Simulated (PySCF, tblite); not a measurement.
# C6H11NO: Lewis adducts, NMR shifts

What do calculations give for the Lewis adducts, NMR shifts of C6H11NO (`C=CC(=O)NC(C)C`)?

Programs: tblite 0.8.0 and PySCF 2.14.0, with routines of our own; each step states its level. All values are computed. Atoms count from 0.

## (1) The starting structure

19 atoms, charge 0, multiplicity 1; geometry from: start built from the parent or by distance geometry.

## (2) Relaxing the molecule with GFN2-xTB

The job: settings as JSON, then the geometry in Å.

```
{"job": {"kind": "relax", "xc": "GFN2-xTB", "basis": "xTB"}, "charge": 0, "multiplicity": 1}
C      3.646100    -0.226300    -0.167500
C      2.390600    -0.588500     0.190900
C      1.264400     0.315900     0.051300
O      1.361800     1.472900    -0.414900
N      0.052500    -0.247700     0.444700
C     -1.223300     0.443400     0.231600
C     -1.715700     0.257400    -1.199100
C     -2.228700    -0.048000     1.254300
H      3.822600     0.752300    -0.598400
H      4.469800    -0.886100    -0.036000
H      2.225400    -1.576900     0.642700
H      0.021800    -1.234300     0.662200
H     -1.059700     1.518600     0.426300
H     -0.987900     0.638300    -1.924300
H     -2.672700     0.792300    -1.341400
H     -1.876700    -0.807800    -1.392100
H     -3.189200     0.481600     1.141200
H     -1.886900     0.084300     2.270200
H     -2.433800    -1.122700     1.131700
```

Command:

```
OMP_NUM_THREADS=1 python redox_run.py task.json out
```

One launch serves the whole session: the jobs run in the order shown.

Output:

```text
step      E/eV     max force
  0    -691.72400    2.495
  1    -691.81736    2.286
  2    -691.86611    0.521
  3    -691.87662    0.252
  4    -691.88390    0.177
  5    -691.88563    0.213
  6    -691.88738    0.126
  7    -691.88966    0.085
  8    -691.89041    0.074
  9    -691.89118    0.074
 10    -691.89190    0.063
 11    -691.89250    0.060
 12    -691.89291    0.053
 13    -691.89325    0.048
 14    -691.89354    0.044
 15    -691.89379    0.035
 16    -691.89401    0.035
 17    -691.89424    0.038
 18    -691.89446    0.040
 19    -691.89465    0.031
 20    -691.89479    0.028
 21    -691.89493    0.026
 22    -691.89509    0.033
 23    -691.89527    0.041
 24    -691.89546    0.034
 25    -691.89564    0.031
 26    -691.89581    0.031
 27    -691.89597    0.032
 28    -691.89613    0.033
 29    -691.89628    0.028
 30    -691.89642    0.027
 31    -691.89656    0.026
 32    -691.89672    0.032
 33    -691.89693    0.038
 34    -691.89723    0.046
 35    -691.89761    0.049
 36    -691.89804    0.053
 37    -691.89849    0.063
 38    -691.89897    0.063
 39    -691.89950    0.054
 40    -691.90002    0.060
 41    -691.90044    0.057
 42    -691.90077    0.047
 43    -691.90103    0.034
 44    -691.90119    0.029
 45    -691.90129    0.023
 46    -691.90137    0.025
 47    -691.90147    0.027
 48    -691.90162    0.028
 49    -691.90179    0.033
 50    -691.90193    0.028
 51    -691.90211    0.029
 52    -691.90230    0.031
 53    -691.90248    0.033
 54    -691.90266    0.039
 55    -691.90287    0.036
 56    -691.90311    0.034
 57    -691.90331    0.032
 58    -691.90346    0.025
 59    -691.90360    0.030
 60    -691.90379    0.040
 61    -691.90398    0.054
 62    -691.90418    0.032
 63    -691.90439    0.031
 64    -691.90464    0.040
 65    -691.90504    0.057
 66    -691.90553    0.059
 67    -691.90592    0.051
 68    -691.90619    0.041
 69    -691.90642    0.060
 70    -691.90668    0.051
 71    -691.90699    0.040
 72    -691.90734    0.033
 73    -691.90747    0.028
 74    -691.90769    0.029
 75    -691.90789    0.044
 76    -691.90814    0.053
 77    -691.90834    0.044
 78    -691.90847    0.048
 79    -691.90864    0.038
 80    -691.90884    0.030
 81    -691.90908    0.050
 82    -691.90938    0.044
 83    -691.90967    0.044
 84    -691.90997    0.050
 85    -691.91039    0.043
 86    -691.91077    0.058
 87    -691.91113    0.052
 88    -691.91146    0.051
 89    -691.91178    0.052
 90    -691.91208    0.031
 91    -691.91228    0.032
 92    -691.91236    0.031
 93    -691.91247    0.027
 94    -691.91255    0.021
 95    -691.91262    0.022
 96    -691.91266    0.021
 97    -691.91270    0.018
 98    -691.91274    0.020
 99    -691.91280    0.020
100    -691.91285    0.020
101    -691.91291    0.016
102    -691.91295    0.017
103    -691.91301    0.016
104    -691.91308    0.020
105    -691.91315    0.022
106    -691.91322    0.023
107    -691.91327    0.020
108    -691.91330    0.019
109    -691.91332    0.015
110    -691.91335    0.011
111    -691.91338    0.016
112    -691.91342    0.014
113    -691.91345    0.012
114    -691.91347    0.014
115    -691.91351    0.015
116    -691.91357    0.016
117    -691.91364    0.016
118    -691.91371    0.019
119    -691.91377    0.016
120    -691.91384    0.017
121    -691.91391    0.025
122    -691.91395    0.014
123    -691.91399    0.017
124    -691.91401    0.017
125    -691.91403    0.011
126    -691.91405    0.007
```

Along the way: (not every step is listed)

| step | energy from step 0 (eV) | largest force (eV/Å) |
| --- | --- | --- |
| 0 | 0.0000 | 2.4950 |
| 1 | -0.0934 | 2.2859 |
| 2 | -0.1421 | 0.5213 |
| 3 | -0.1526 | 0.2521 |
| 4 | -0.1599 | 0.1767 |
| 5 | -0.1616 | 0.2126 |
| 6 | -0.1634 | 0.1259 |
| 7 | -0.1657 | 0.0854 |
| 8 | -0.1664 | 0.0745 |
| 19 | -0.1706 | 0.0314 |
| 30 | -0.1724 | 0.0266 |
| 41 | -0.1764 | 0.0574 |
| 52 | -0.1783 | 0.0315 |
| 63 | -0.1804 | 0.0311 |
| 74 | -0.1837 | 0.0292 |
| 85 | -0.1864 | 0.0433 |
| 96 | -0.1887 | 0.0211 |
| 107 | -0.1893 | 0.0196 |
| 118 | -0.1897 | 0.0188 |
| 121 | -0.1899 | 0.0253 |
| 122 | -0.1899 | 0.0139 |
| 123 | -0.1900 | 0.0166 |
| 124 | -0.1900 | 0.0166 |
| 125 | -0.1900 | 0.0112 |
| 126 | -0.1900 | 0.0071 |

Close pairs (by a distance rule), those that changed most:

| bond | before (Å) | after (Å) | change (Å) |
| --- | --- | --- | --- |
| C2–N4 | 1.393 | 1.355 | -0.038 |
| C1–C2 | 1.451 | 1.487 | +0.036 |
| C2–O3 | 1.251 | 1.216 | -0.035 |
| C0–C1 | 1.355 | 1.324 | -0.031 |
| C6–H14 | 1.106 | 1.086 | -0.019 |
| N4–C5 | 1.467 | 1.448 | -0.018 |
| C1–H10 | 1.099 | 1.082 | -0.018 |
| C7–H16 | 1.103 | 1.086 | -0.016 |

The next job starts from the end point, and lists it.

## (3) Harmonic vibrations with GFN2-xTB

The job: settings as JSON, then the geometry in Å.

```
{"job": {"kind": "ir", "xc": "GFN2-xTB", "basis": "xTB"}, "charge": 0, "multiplicity": 1}
C      3.656350    -0.178938     0.137288
C      2.410119    -0.624186     0.105247
C      1.261029     0.319273     0.105138
O      1.388883     1.528349     0.126573
N      0.051589    -0.291825     0.076902
C     -1.204941     0.428157     0.053732
C     -1.973099     0.096041    -1.224168
C     -2.026706     0.095900     1.297713
H      3.841798     0.882332     0.165655
H      4.511117    -0.833614     0.134589
H      2.181791    -1.680978     0.075000
H     -0.000923    -1.298301     0.063994
H     -0.934706     1.489163     0.060256
H     -1.365106     0.319185    -2.097602
H     -2.885564     0.683321    -1.277025
H     -2.239514    -0.959606    -1.243745
H     -2.947210     0.672859     1.302520
H     -1.462956     0.333951     2.196151
H     -2.281559    -0.962581     1.315126
```

Output:

```text
mode    cm-1     km/mol
  1      31.8      1.99
  2      58.1      7.14
  3     109.8      0.74
  4     147.8      2.57
  5     194.5      0.00
  6     227.8      0.23
  7     269.9      8.83
  8     308.2      3.48
  9     382.3     22.99
 10     444.7     53.24
 11     445.3     13.04
 12     472.5      0.09
 13     511.4     18.07
 14     661.2      7.56
 15     747.0     20.07
 16     889.7      0.36
 17     906.0     15.34
 18     909.4      6.77
 19     946.1      3.61
 20     970.5      0.17
 21     989.0     20.09
 22    1014.8     26.33
 23    1048.3      8.00
 24    1138.6     19.36
 25    1140.6      3.44
 26    1177.2     15.90
 27    1202.8     80.05
 28    1272.2     13.71
 29    1301.0      4.88
 30    1307.1     26.55
 31    1377.2      1.91
 32    1399.5      6.39
 33    1411.2     27.37
 34    1426.7    251.64
 35    1488.2      1.30
 36    1490.3      0.46
 37    1497.2      1.71
 38    1501.2      5.09
 39    1677.5     23.98
 40    1718.3    371.54
 41    2954.6      6.02
 42    3019.1      0.55
 43    3024.7     72.00
 44    3042.8     25.86
 45    3045.9     13.41
 46    3049.5     13.53
 47    3053.1     52.08
 48    3055.1     43.10
 49    3101.5     10.51
 50    3134.4     26.49
 51    3450.9      5.23
ZPE 419.560  H(298)-E 448.058  G(298)-E 329.583 kJ/mol  S 397.37 J/(mol K)
```

The strongest bands and the atoms that carry them (share of the mass-weighted mode):

| cm⁻¹ | km/mol | atoms |
| --- | --- | --- |
| 445 | 53.2 | N4 38 %, H11 16 %, C7 13 % |
| 1203 | 80.0 | H11 25 %, C5 23 %, N4 10 % |
| 1411 | 27.4 | H14 13 %, H13 13 %, H16 13 %, H17 13 % |
| 1427 | 251.6 | N4 34 %, H11 25 %, C2 18 % |
| 1718 | 371.5 | C2 62 %, O3 32 % |
| 3025 | 72.0 | H18 50 %, H15 41 % |
| 3053 | 52.1 | H16 50 %, H14 42 % |
| 3055 | 43.1 | H10 90 % |

## (4) Optimising the geometry at PBE0-D3(BJ)/ma-def2-SVP

The job, as its differences from that of step 3:

```diff
@@ -1,2 +1,2 @@
-{"job": {"kind": "ir", "xc": "GFN2-xTB", "basis": "xTB"}, "charge": 0, "multiplicity": 1}
+{"job": {"xc": "PBE0", "basis": "ma-def2-SVP", "d3": "d3bj", "grid": 1, "kind": "geom"}, "charge": 0, "multiplicity": 1}
 C      3.656350    -0.178938     0.137288
```

Output:

```text
step   0  E = -364.56983652  max force = 0.011996
step   1  E = -364.57166382  max force = 0.001986
step   2  E = -364.57169364  max force = 0.000291
step   3  E = -364.57169653  max force = 0.000108
optimisation converged
```

Run time: 55 s. Hardware: 1 thread of Arm Neoverse V2, shared host; peak memory 0.83 GiB.

Along the way:

| step | energy from step 0 (eV) | largest force component (eV/Å) |
| --- | --- | --- |
| 0 | 0.0000 | 0.6169 |
| 1 | -0.0497 | 0.1021 |
| 2 | -0.0505 | 0.0150 |
| 3 | -0.0506 | 0.0056 |

Distances of close pairs at the start and the end, largest changes first:

| bond | before (Å) | after (Å) | change (Å) |
| --- | --- | --- | --- |
| C0–H8 | 1.078 | 1.094 | +0.016 |
| C0–H9 | 1.077 | 1.092 | +0.016 |
| C6–H15 | 1.089 | 1.103 | +0.014 |
| C7–H18 | 1.089 | 1.103 | +0.014 |
| C1–H10 | 1.082 | 1.096 | +0.014 |
| C7–H16 | 1.086 | 1.100 | +0.014 |
| C6–H14 | 1.086 | 1.100 | +0.014 |
| C7–H17 | 1.087 | 1.100 | +0.013 |

The end geometry stands in the next job.

| at the end point | value |
| --- | --- |
| rotational constants (GHz, main isotopes) | 4.635, 0.998, 0.994 |
| dipole moment (D) | 3.53 |

## (5) Single point (C₆H₁₁NO): wB97X-D3(BJ)/ma-def2-SVP

Geometry: PBE0-D3(BJ)/ma-def2-SVP.

The job: settings as JSON, then the geometry in Å.

```
{"job": {"kind": "sp", "xc": "wB97X", "basis": "ma-def2-SVP", "d3": "d3bj", "grid": 2}, "charge": 0, "multiplicity": 1}
C      3.670923    -0.204569     0.159051
C      2.416136    -0.655923     0.123882
C      1.262444     0.292086     0.111187
O      1.405267     1.503672     0.138149
N      0.043272    -0.312107     0.065302
C     -1.209113     0.417602     0.041019
C     -1.981429     0.121931    -1.238893
C     -2.028545     0.130929     1.293648
H      3.854992     0.873597     0.180207
H      4.526847    -0.882979     0.167220
H      2.205809    -1.730997     0.101783
H      0.008449    -1.323920     0.047162
H     -0.911483     1.477247     0.043721
H     -1.378372     0.367662    -2.125136
H     -2.909381     0.711988    -1.279246
H     -2.262185    -0.943295    -1.297549
H     -2.957414     0.721024     1.295276
H     -1.458618     0.383444     2.199638
H     -2.310538    -0.934043     1.349450
```

Output:

```text
coarse grid: 15488 points
cycle   1  E = -364.9361820139  dE =  1.294e+00  |g| = 8.432e-01  |ddm| = 5.362e+00
cycle   2  E = -364.8073987467  dE =  1.288e-01  |g| = 1.245e+00  |ddm| = 3.904e+00
cycle   3  E = -365.0957248875  dE = -2.883e-01  |g| = 7.307e-02  |ddm| = 2.542e+00
cycle   4  E = -365.0968870412  dE = -1.162e-03  |g| = 4.437e-02  |ddm| = 1.690e-01
cycle   5  E = -365.0973239725  dE = -4.369e-04  |g| = 8.365e-03  |ddm| = 7.826e-02
cycle   6  E = -365.0973519747  dE = -2.800e-05  |g| = 3.769e-03  |ddm| = 2.893e-02
cycle   7  E = -365.0973578089  dE = -5.834e-06  |g| = 1.202e-03  |ddm| = 1.419e-02
final grid: 148544 points
cycle   8  E = -365.1455171113  dE = -2.359e-05  |g| = 6.138e-03  |ddm| = 4.994e-02
cycle   9  E = -365.1455128358  dE =  4.276e-06  |g| = 8.177e-03  |ddm| = 1.787e-02
cycle  10  E = -365.1455248829  dE = -1.205e-05  |g| = 4.755e-04  |ddm| = 1.121e-02
cycle  11  E = -365.1455249524  dE = -6.947e-08  |g| = 2.640e-04  |ddm| = 1.134e-03
cycle  12  E = -365.1455249756  dE = -2.326e-08  |g| = 6.094e-05  |ddm| = 8.795e-04
cycle  13  E = -365.1455249775  dE = -1.897e-09  |g| = 3.122e-05  |ddm| = 2.458e-04
converged SCF energy = -365.1455249775
```

Run time: 12 s. Hardware: 1 thread of Arm Neoverse V2, shared host; peak memory 0.97 GiB.

## (6) Relaxing the molecule with GFN2-xTB

This step treats C₆H₁₂NO−, `C/C=C(\[O-])NC(C)C`.

The job: settings as JSON, then the geometry in Å.

```
{"job": {"kind": "relax", "xc": "GFN2-xTB", "basis": "xTB"}, "charge": -1, "multiplicity": 1}
C      3.687200    -0.210700     0.153800
C      2.405400    -0.647300     0.100900
C      1.279900     0.284500     0.114400
O      1.402800     1.518300     0.117500
N      0.040000    -0.315900     0.076600
C     -1.220100     0.415900     0.032200
C     -1.981000     0.127800    -1.249900
C     -2.017100     0.139900     1.298700
H      3.864000     0.866800     0.179000
H      4.517500    -0.885700     0.172500
H      2.198900    -1.735000     0.094900
H     -0.000000    -1.330600     0.047000
H     -0.922700     1.479600     0.060300
H     -1.371000     0.365700    -2.134000
H     -2.916900     0.728900    -1.278700
H     -2.268600    -0.941400    -1.276500
H     -2.956200     0.727200     1.298300
H     -1.462100     0.372000     2.196100
H     -2.312600    -0.928200     1.357800
H      3.724800    -0.316400     1.263500
```

Output:

```text
step      E/eV     max force
  0    -708.67174   10.386
  1    -709.70176    6.094
  2    -710.23138    2.494
  3    -710.58515    1.920
  4    -710.76214    1.144
  5    -710.83302    0.782
  6    -710.86164    0.431
  7    -710.86919    0.332
  8    -710.87650    0.242
  9    -710.88225    0.269
 10    -710.89181    0.305
 11    -710.90056    0.335
 12    -710.90651    0.210
 13    -710.91078    0.185
 14    -710.91450    0.195
 15    -710.91790    0.188
 16    -710.92153    0.163
 17    -710.92503    0.170
 18    -710.92837    0.183
 19    -710.93148    0.155
 20    -710.93467    0.164
 21    -710.93820    0.167
 22    -710.94193    0.160
 23    -710.94578    0.143
 24    -710.94962    0.144
 25    -710.95284    0.134
 26    -710.95530    0.117
 27    -710.95747    0.110
 28    -710.95981    0.121
 29    -710.96260    0.161
 30    -710.96585    0.158
 31    -710.96949    0.135
 32    -710.97344    0.143
 33    -710.97808    0.195
 34    -710.98363    0.198
 35    -710.98838    0.198
 36    -710.99107    0.320
 37    -710.99583    0.173
 38    -710.99957    0.129
 39    -711.00310    0.194
 40    -711.00592    0.147
 41    -711.00801    0.079
 42    -711.00913    0.083
 43    -711.01017    0.092
 44    -711.01121    0.082
 45    -711.01262    0.109
 46    -711.01429    0.087
 47    -711.01587    0.072
 48    -711.01713    0.097
 49    -711.01836    0.097
 50    -711.01950    0.072
 51    -711.02041    0.064
 52    -711.02118    0.064
 53    -711.02200    0.092
 54    -711.02295    0.090
 55    -711.02393    0.074
 56    -711.02490    0.060
 57    -711.02602    0.074
 58    -711.02744    0.088
 59    -711.02890    0.084
 60    -711.02996    0.060
 61    -711.03063    0.060
 62    -711.03122    0.069
 63    -711.03191    0.076
 64    -711.03261    0.060
 65    -711.03323    0.052
 66    -711.03385    0.069
 67    -711.03463    0.070
 68    -711.03549    0.089
 69    -711.03619    0.087
 70    -711.03664    0.066
 71    -711.03702    0.044
 72    -711.03735    0.043
 73    -711.03764    0.040
 74    -711.03786    0.037
 75    -711.03810    0.039
 76    -711.03839    0.044
 77    -711.03869    0.036
 78    -711.03891    0.026
 79    -711.03907    0.027
 80    -711.03926    0.031
 81    -711.03959    0.044
 82    -711.04024    0.069
 83    -711.04139    0.093
 84    -711.04299    0.089
 85    -711.04451    0.075
 86    -711.04567    0.070
 87    -711.04649    0.070
 88    -711.04717    0.064
 89    -711.04785    0.054
 90    -711.04865    0.053
 91    -711.04951    0.067
 92    -711.05024    0.069
 93    -711.05072    0.046
 94    -711.05106    0.032
 95    -711.05131    0.027
 96    -711.05149    0.028
 97    -711.05161    0.030
 98    -711.05182    0.031
 99    -711.05207    0.033
100    -711.05231    0.038
101    -711.05252    0.033
102    -711.05272    0.034
103    -711.05296    0.039
104    -711.05325    0.039
105    -711.05352    0.036
106    -711.05370    0.032
107    -711.05383    0.024
108    -711.05392    0.018
109    -711.05400    0.017
110    -711.05406    0.017
111    -711.05411    0.016
112    -711.05415    0.017
113    -711.05421    0.017
114    -711.05430    0.022
115    -711.05439    0.017
116    -711.05447    0.018
117    -711.05453    0.020
118    -711.05458    0.020
119    -711.05465    0.020
120    -711.05471    0.021
121    -711.05477    0.016
122    -711.05483    0.015
123    -711.05488    0.014
124    -711.05492    0.013
125    -711.05495    0.014
126    -711.05498    0.013
127    -711.05500    0.010
128    -711.05503    0.011
129    -711.05505    0.012
130    -711.05506    0.010
```

Step by step: (not every step is listed)

| step | energy from step 0 (eV) | largest force (eV/Å) |
| --- | --- | --- |
| 0 | 0.0000 | 10.3862 |
| 1 | -1.0300 | 6.0939 |
| 2 | -1.5596 | 2.4945 |
| 3 | -1.9134 | 1.9196 |
| 4 | -2.0904 | 1.1444 |
| 5 | -2.1613 | 0.7823 |
| 6 | -2.1899 | 0.4310 |
| 7 | -2.1975 | 0.3320 |
| 8 | -2.2048 | 0.2417 |
| 19 | -2.2597 | 0.1549 |
| 30 | -2.2941 | 0.1584 |
| 41 | -2.3363 | 0.0786 |
| 52 | -2.3494 | 0.0635 |
| 63 | -2.3602 | 0.0765 |
| 74 | -2.3661 | 0.0367 |
| 85 | -2.3728 | 0.0752 |
| 96 | -2.3797 | 0.0280 |
| 107 | -2.3821 | 0.0244 |
| 118 | -2.3828 | 0.0202 |
| 125 | -2.3832 | 0.0140 |
| 126 | -2.3832 | 0.0127 |
| 127 | -2.3833 | 0.0104 |
| 128 | -2.3833 | 0.0112 |
| 129 | -2.3833 | 0.0117 |
| 130 | -2.3833 | 0.0099 |

Distances of close pairs at the start and the end, largest changes first:

| bond | before (Å) | after (Å) | change (Å) |
| --- | --- | --- | --- |
| C0–C1 | 1.355 | 1.497 | +0.142 |
| C1–C2 | 1.461 | 1.361 | -0.100 |
| C2–N4 | 1.378 | 1.468 | +0.090 |
| C0–H9 | 1.070 | 1.102 | +0.032 |
| C6–H14 | 1.113 | 1.090 | -0.023 |
| C1–H10 | 1.107 | 1.086 | -0.021 |
| N4–C5 | 1.458 | 1.438 | -0.020 |
| C2–O3 | 1.240 | 1.259 | +0.019 |

The end geometry stands in the next job.

## (7) Infrared spectrum with GFN2-xTB

The job: settings as JSON, then the geometry in Å.

```
{"job": {"kind": "ir", "xc": "GFN2-xTB", "basis": "xTB"}, "charge": -1, "multiplicity": 1}
C      3.644419    -0.202597     0.676591
C      2.265373    -0.646207     0.297556
C      1.287145     0.239706    -0.035702
O      1.330273     1.498165    -0.020464
N      0.028651    -0.366995    -0.487436
C     -1.156681     0.392639    -0.193673
C     -2.250624     0.104762    -1.227238
C     -1.692780     0.153963     1.228493
H      3.660193     0.885630     0.668787
H      4.418624    -0.562216    -0.020088
H      2.089224    -1.716092     0.231177
H     -0.038205    -1.332390    -0.183239
H     -0.833299     1.439953    -0.277214
H     -1.859879     0.266558    -2.228358
H     -3.110532     0.756184    -1.071404
H     -2.579995    -0.932019    -1.150230
H     -2.540935     0.804205     1.444218
H     -0.899959     0.361150     1.943393
H     -2.008999    -0.884368     1.347911
H      3.940271    -0.544599     1.681378
```

Output:

```text
mode    cm-1     km/mol
  1      49.9      0.73
  2      57.1      4.43
  3     136.3      5.43
  4     155.3      0.55
  5     188.4      9.55
  6     194.2      0.36
  7     225.5      2.60
  8     254.3     20.93
  9     304.3      0.56
 10     393.6      8.35
 11     442.8      1.25
 12     458.4      0.54
 13     532.4     16.82
 14     604.9     27.36
 15     673.9     20.37
 16     745.0    111.79
 17     878.4     21.79
 18     893.6     24.60
 19     930.0      2.44
 20     956.2      1.38
 21     983.9     20.24
 22    1035.4    117.08
 23    1055.2      2.03
 24    1082.9     16.73
 25    1114.7     52.02
 26    1150.7      8.32
 27    1182.2    233.99
 28    1190.9     20.96
 29    1261.5     23.09
 30    1301.1     10.01
 31    1358.2     59.30
 32    1380.2      0.87
 33    1384.4     55.93
 34    1392.9      0.78
 35    1413.0     69.43
 36    1497.2      0.21
 37    1502.7      1.05
 38    1504.2      0.21
 39    1505.7      1.73
 40    1513.0      0.65
 41    1530.0     45.52
 42    1724.2    489.76
 43    2786.5    204.43
 44    2841.7    296.94
 45    2891.1     12.84
 46    2962.8    151.79
 47    2972.3     69.41
 48    2982.8     22.43
 49    2987.7    148.77
 50    2994.7    125.15
 51    3018.9     52.39
 52    3037.7     34.35
 53    3040.5     36.08
 54    3358.4     43.74
ZPE 442.700  H(298)-E 472.176  G(298)-E 352.122 kJ/mol  S 402.66 J/(mol K)
```

The strongest bands and the atoms that carry them (share of the mass-weighted mode):

| cm⁻¹ | km/mol | atoms |
| --- | --- | --- |
| 1035 | 117.1 | C2 20 %, N4 14 %, H11 11 %, H9 10 % |
| 1182 | 234.0 | H10 24 %, C5 19 %, N4 14 %, O3 10 % |
| 1724 | 489.8 | C2 61 %, C1 24 %, O3 11 % |
| 2786 | 204.4 | H9 49 %, H19 42 % |
| 2842 | 296.9 | H19 51 %, H9 45 % |
| 2963 | 151.8 | H10 91 % |
| 2988 | 148.8 | H15 54 %, H14 26 % |
| 2995 | 125.2 | H14 49 %, H15 34 % |

(Continued in part 2 of 4.)
